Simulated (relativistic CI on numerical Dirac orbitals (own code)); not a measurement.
# Mt: one ion under different settings

How much do the settings matter for Mt? One ion, several inputs.

The numbers are computed with relativistic CI on numerical Dirac orbitals (own code) version 3 (Dirac-Coulomb-Breit CI, KLI orbitals optimised for each configuration, model QED (radiative potential, 1s self-energy scaled to tabulated hydrogen-like ionisation energies), numerical settings as typed), except any that are marked as measured or tabulated.

## Step 1: The atom as given

- ion: Mt (Mt I)
- nuclear charge: 109
- electrons: 109
- isotope: A = 277

## Step 2: The usual input

Settings, as recorded:

```ini
atom Mt  Z=109  charge=0  electrons=109
nucleus A=277  rms_radius_fm=6.0196
hamiltonian dirac-coulomb  breit=on  qed=on  c_scale=1
orbitals kli  potential=per-configuration
slater_scale 1
correlation none
mixing on
grid step=0.0125 r_max=323.6
scf mixing=0.4 start=green max_iterations=150 tolerance=2e-08 node_fill=0.05
configurations
  [Rn] 5f14 6d7 7s2
  [Rn] 5f14 6d8 7s
  [Rn] 5f14 6d9
  [Rn] 5f14 6d7 7s 7p
  [Rn] 5f14 6d7 7p2
end
```

Command:

```bash
$ python run_levels.py task.json out
```

One command runs all members of the session, one after another, from task.json.

Results of the run (chosen fields of its result record, rounded):

```text
{
  "status": "converged",
  "levels [i, E_cm, J2, conf, term, w_term, w_jj]": [
    [0, 0, 9, "6d7 7s2", "4F", 0.7396, 0.8776],
    [1, 5072.5435, 3, "6d7 7s2", "2P", 0.4727, 0.8348],
    [2, 8847.3797, 5, "6d7 7s2", "2D", 0.4131, 0.7026],
    [3, 11341.232, 7, "6d7 7s2", "4F", 0.8982, 0.9302],
    [4, 16519.955, 3, "6d7 7s2", "4F", 0.4638, 0.8563],
    [5, 17805.929, 9, "6d7 7s2", "2G", 0.4604, 0.8164],
    [6, 18041.978, 1, "6d7 7s2", "2P", 0.5472, 0.8772],
    [7, 18963.005, 5, "6d7 7s2", "4P", 0.6566, 0.7669],
    [8, 22001.501, 9, "6d7 7s 7p", "6D*", 0.469, 0.7795],
    [9, 23936.185, 7, "6d7 7s2", "2G", 0.6456, 0.7576],
    [10, 24006.309, 9, "6d8 7s", "4F", 0.9269, 0.8723],
    [11, 24206.531, 11, "6d7 7s2", "2H", 0.974, 0.974],
    [12, 26710.382, 5, "6d7 7s2", "4F", 0.3031, 0.5786],
    [13, 27842.683, 11, "6d7 7s 7p", "6F*", 0.491, 0.6519],
    "... 16 more rows left out ..."
  ],
  "total_energy [Ha]": -43802.8493,
  "n_levels_all": 511,
  "overlap": 2.89545e-11,
  "scf_iterations": [12, 12, 13, 14, 12],
  "orbital_energies [Ha]": {"1s": -6526.45, "2s": -1307.88, "2p1/2": -1272.54, "2p3/2": -931.811, "3s": -347.567, "3p1/2": -330.407, "3p3/2": -248.603, "3d3/2": -221.721, "3d5/2": -207.261, "4s": -97.6941, "4p1/2": -89.38, "4p3/2": -66.311, "4d3/2": -53.3647, "4d5/2": -49.5242, "4f5/2": -32.5319, "4f7/2": -31.4168, "5s": -24.455, "5p1/2": -20.8132, "5p3/2": -14.4345, "5d3/2": -9.1275, "5d5/2": -8.21234, "5f5/2": -2.06307, "5f7/2": -1.88558, "6s": -4.22835, "6p1/2": -2.9827, "6p3/2": -1.76066, "6d3/2": -0.424152, "6d5/2": -0.343897, "7s": -0.453989},
  "configurations [conf, odd, states, E_av_Ha, breit_Ha, qed_Ha]": [
    ["6d7 7s2", 0, 120, -43925.59327, 71.48, 51.39],
    ["6d8 7s", 0, 90, -43925.50904, 71.48, 51.39],
    ["6d9", 0, 10, -43925.38675, 71.48, 51.39],
    ["6d7 7s 7p", 1, 1440, -43925.38053, 71.48, 51.39],
    ["6d7 7p2", 0, 1800, -43925.10161, 71.48, 51.39]
  ],
  "scf_steps of the first configuration [iteration, E_Ha, residual, outer_eigenvalue_Ha]": [
    [1, -43892.91453, 2.67, -0.6868],
    [2, -43920.93966, 1.22, -0.3621],
    [3, -43924.46942, 0.6, -0.4069],
    [4, -43925.56973, 0.0647, -0.4531],
    [5, -43925.58862, 0.0103, -0.4498],
    [6, -43925.59254, 0.00509, -0.4532],
    [7, -43925.59324, 0.000783, -0.4541],
    [8, -43925.59331, 0.000364, -0.454],
    [9, -43925.59328, 7.09e-05, -0.454],
    [10, -43925.59327, 1.25e-06, -0.454],
    [11, -43925.59327, 7.66e-07, -0.454],
    [12, -43925.59327, 1.55e-08, -0.454]
  ]
}
```

Run time: 0.83 s. Hardware: 1 thread, shared host.

## Step 3: Nuclear radius 6.6216, QED terms off

Changes to the settings of step 2:

```diff
@@ -1,4 +1,4 @@
 atom Mt  Z=109  charge=0  electrons=109
-nucleus A=277  rms_radius_fm=6.0196
-hamiltonian dirac-coulomb  breit=on  qed=on  c_scale=1
+nucleus A=277  rms_radius_fm=6.6216
+hamiltonian dirac-coulomb  breit=on  qed=off  c_scale=1
 orbitals kli  potential=per-configuration
```

Result record:

```text
{
  "status": "converged",
  "levels [i, E_cm, J2, conf, term, w_term]": [
    [0, 0, 9, "6d7 7s2", "4F", 0.7402],
    [1, 5103.006, 3, "6d7 7s2", "2P", 0.473],
    [2, 8867.2795, 5, "6d7 7s2", "2D", 0.4127],
    [3, 11323.522, 7, "6d7 7s2", "4F", 0.8986],
    [4, 16511.61, 3, "6d7 7s2", "4F", 0.4651],
    [5, 17803.071, 9, "6d7 7s2", "2G", 0.4619],
    [6, 18054.408, 1, "6d7 7s2", "2P", 0.5467],
    [7, 18944.828, 5, "6d7 7s2", "4P", 0.6569],
    "... 22 more rows left out ..."
  ],
  "total_energy [Ha]": -43840.437316,
  "n_levels_all": 511,
  "overlap": 2.89769e-11,
  "scf_iterations": [12, 12, 13, 14, 12],
  "orbital_energies [Ha]": {"1s": -6521.43, "2s": -1306.85, "2p1/2": -1272.38, "2p3/2": -931.842, "3s": -347.316, "3p1/2": -330.365, "3p3/2": -248.613, "3d3/2": -221.731, "3d5/2": -207.269, "4s": -97.6223, "4p1/2": -89.3685, "4p3/2": -66.3146, "4d3/2": -53.368, "4d5/2": -49.5272, "4f5/2": -32.5345, "4f7/2": -31.4193, "5s": -24.4342, "5p1/2": -20.8102, "5p3/2": -14.4358, "5d3/2": -9.12854, "5d5/2": -8.2133, "5f5/2": -2.06374, "5f7/2": -1.88623, "6s": -4.22374, "6p1/2": -2.9823, "6p3/2": -1.76108, "6d3/2": -0.424427, "6d5/2": -0.344145, "7s": -0.453596},
  "configurations [conf, odd, states, E_av_Ha, breit_Ha, qed_Ha]": [
    ["6d7 7s2", 0, 120, -43911.72254, 71.42, 0],
    ["6d8 7s", 0, 90, -43911.639, 71.42, 0],
    ["6d9", 0, 10, -43911.51736, 71.41, 0],
    ["6d7 7s 7p", 1, 1440, -43911.51038, 71.42, 0],
    ["6d7 7p2", 0, 1800, -43911.2321, 71.42, 0]
  ],
  "scf_steps of the first configuration [iteration, E_Ha, residual, outer_eigenvalue_Ha]": [
    [1, -43879.0886, 2.66, -0.6858],
    [2, -43907.07726, 1.21, -0.3616],
    [3, -43910.60064, 0.599, -0.4064],
    [4, -43911.69907, 0.0646, -0.4527],
    [5, -43911.71789, 0.0103, -0.4494],
    [6, -43911.7218, 0.00509, -0.4528],
    [7, -43911.72251, 0.000781, -0.4537],
    [8, -43911.72258, 0.000365, -0.4536],
    [9, -43911.72254, 7.12e-05, -0.4536],
    [10, -43911.72254, 1.25e-06, -0.4536],
    [11, -43911.72254, 7.66e-07, -0.4536],
    [12, -43911.72254, 1.55e-08, -0.4536]
  ]
}
```

It took 0.8 s on 1 thread, shared host.

The changed nuclear radius is not that of the isotope named.

## Step 4: Breit term off

Changes to the settings of step 3:

```diff
@@ -1,4 +1,4 @@
 atom Mt  Z=109  charge=0  electrons=109
-nucleus A=277  rms_radius_fm=6.6216
-hamiltonian dirac-coulomb  breit=on  qed=off  c_scale=1
+nucleus A=277  rms_radius_fm=6.0196
+hamiltonian dirac-coulomb  breit=off  qed=on  c_scale=1
 orbitals kli  potential=per-configuration
```

Result record:

```text
{
  "status": "converged",
  "levels [i, E_cm, J2, conf, term, w_term]": [
    [0, 0, 9, "6d7 7s2", "4F", 0.7342],
    [1, 5092.3753, 3, "6d7 7s2", "2P", 0.4732],
    [2, 8950.8799, 5, "6d7 7s2", "2D", 0.4172],
    [3, 11730.711, 7, "6d7 7s2", "4F", 0.8961],
    [4, 16944.087, 3, "6d7 7s2", "4F", 0.4575],
    [5, 18166.277, 9, "6d7 7s2", "2G", 0.4535],
    [6, 18449.157, 1, "6d7 7s2", "2P", 0.5447],
    [7, 19368.059, 5, "6d7 7s2", "4P", 0.6562],
    "... 22 more rows left out ..."
  ],
  "total_energy [Ha]": -43874.334563,
  "n_levels_all": 511,
  "overlap": 2.89545e-11,
  "scf_iterations": [12, 12, 13, 14, 12],
  "orbital_energies [Ha]": {"1s": -6526.45, "2s": -1307.88, "2p1/2": -1272.54, "2p3/2": -931.811, "3s": -347.567, "3p1/2": -330.407, "3p3/2": -248.603, "3d3/2": -221.721, "3d5/2": -207.261, "4s": -97.6941, "4p1/2": -89.38, "4p3/2": -66.311, "4d3/2": -53.3647, "4d5/2": -49.5242, "4f5/2": -32.5319, "4f7/2": -31.4168, "5s": -24.455, "5p1/2": -20.8132, "5p3/2": -14.4345, "5d3/2": -9.1275, "5d5/2": -8.21234, "5f5/2": -2.06307, "5f7/2": -1.88558, "6s": -4.22835, "6p1/2": -2.9827, "6p3/2": -1.76066, "6d3/2": -0.424152, "6d5/2": -0.343897, "7s": -0.453989},
  "configurations [conf, odd, states, E_av_Ha, breit_Ha, qed_Ha]": [
    ["6d7 7s2", 0, 120, -43925.59327, 0, 51.39],
    ["6d8 7s", 0, 90, -43925.50904, 0, 51.39],
    ["6d9", 0, 10, -43925.38675, 0, 51.39],
    ["6d7 7s 7p", 1, 1440, -43925.38053, 0, 51.39],
    ["6d7 7p2", 0, 1800, -43925.10161, 0, 51.39]
  ],
  "scf_steps of the first configuration [iteration, E_Ha, residual, outer_eigenvalue_Ha]": [
    [1, -43892.91453, 2.67, -0.6868],
    [2, -43920.93966, 1.22, -0.3621],
    [3, -43924.46942, 0.6, -0.4069],
    [4, -43925.56973, 0.0647, -0.4531],
    [5, -43925.58862, 0.0103, -0.4498],
    [6, -43925.59254, 0.00509, -0.4532],
    [7, -43925.59324, 0.000783, -0.4541],
    [8, -43925.59331, 0.000364, -0.454],
    [9, -43925.59328, 7.09e-05, -0.454],
    [10, -43925.59327, 1.25e-06, -0.454],
    [11, -43925.59327, 7.66e-07, -0.454],
    [12, -43925.59327, 1.55e-08, -0.454]
  ]
}
```

Run time: 0.74 s. Hardware: 1 thread, shared host.

## Step 5: QED terms off, potential mixing 0.7, end of the grid 226.52

Settings, as recorded:

```ini
atom Mt  Z=109  charge=0  electrons=109
nucleus A=277  rms_radius_fm=6.0196
hamiltonian dirac-coulomb  breit=on  qed=off  c_scale=1
orbitals kli  potential=per-configuration
slater_scale 1
correlation none
mixing on
grid step=0.0125 r_max=226.52
scf mixing=0.7 start=green max_iterations=150 tolerance=2e-08 node_fill=0.05
configurations
  [Rn] 5f14 6d7 7s2
  [Rn] 5f14 6d8 7s
  [Rn] 5f14 6d9
  [Rn] 5f14 6d7 7s 7p
  [Rn] 5f14 6d7 7p2
end
```

Result record:

```text
{
  "status": "converged",
  "levels [i, E_cm, J2, conf, term, w_term]": [
    [0, 0, 9, "6d7 7s2", "4F", 0.7404],
    [1, 5107.5671, 3, "6d7 7s2", "2P", 0.4733],
    [2, 8869.4034, 5, "6d7 7s2", "2D", 0.4127],
    [3, 11314.068, 7, "6d7 7s2", "4F", 0.8988],
    [4, 16502.662, 3, "6d7 7s2", "4F", 0.4655],
    [5, 17797.33, 9, "6d7 7s2", "2G", 0.4626],
    [6, 18048.906, 1, "6d7 7s2", "2P", 0.5469],
    [7, 18933.812, 5, "6d7 7s2", "4P", 0.6571],
    "... 22 more rows left out ..."
  ],
  "total_energy [Ha]": -43854.241505,
  "n_levels_all": 511,
  "overlap": 2.89576e-11,
  "scf_iterations": [14, 13, 12, 12, 12],
  "orbital_energies [Ha]": {"1s": -6526.45, "2s": -1307.88, "2p1/2": -1272.54, "2p3/2": -931.811, "3s": -347.567, "3p1/2": -330.407, "3p3/2": -248.603, "3d3/2": -221.721, "3d5/2": -207.261, "4s": -97.6941, "4p1/2": -89.38, "4p3/2": -66.311, "4d3/2": -53.3647, "4d5/2": -49.5242, "4f5/2": -32.5319, "4f7/2": -31.4168, "5s": -24.455, "5p1/2": -20.8132, "5p3/2": -14.4345, "5d3/2": -9.1275, "5d5/2": -8.21234, "5f5/2": -2.06307, "5f7/2": -1.88558, "6s": -4.22835, "6p1/2": -2.9827, "6p3/2": -1.76066, "6d3/2": -0.424152, "6d5/2": -0.343897, "7s": -0.453989},
  "configurations [conf, odd, states, E_av_Ha, breit_Ha, qed_Ha]": [
    ["6d7 7s2", 0, 120, -43925.59327, 71.48, 0],
    ["6d8 7s", 0, 90, -43925.50904, 71.48, 0],
    ["6d9", 0, 10, -43925.38675, 71.48, 0],
    ["6d7 7s 7p", 1, 1440, -43925.38053, 71.48, 0],
    ["6d7 7p2", 0, 1800, -43925.10161, 71.48, 0]
  ],
  "scf_steps of the first configuration [iteration, E_Ha, residual, outer_eigenvalue_Ha]": [
    [1, -43892.91453, 2.67, -0.6868],
    [2, -43907.11103, 3.77, -0.2255],
    [3, -43925.04862, 0.324, -0.7586],
    [4, -43925.49849, 0.256, -0.6044],
    [5, -43925.58951, 0.102, -0.5377],
    [6, -43925.59728, 0.0456, -0.4751],
    [7, -43925.59392, 0.0102, -0.4645],
    [8, -43925.59412, 0.0132, -0.4677],
    [9, -43925.59327, 4.14e-05, -0.4541],
    [10, -43925.59327, 6.07e-05, -0.4541],
    [11, -43925.59327, 3.88e-06, -0.454],
    [12, -43925.59327, 1e-07, -0.454],
    [13, -43925.59327, 2.1e-08, -0.454],
    [14, -43925.59327, 1.28e-09, -0.454]
  ]
}
```

It took 0.8 s on 1 thread, shared host.

[end of part 1 of 2]
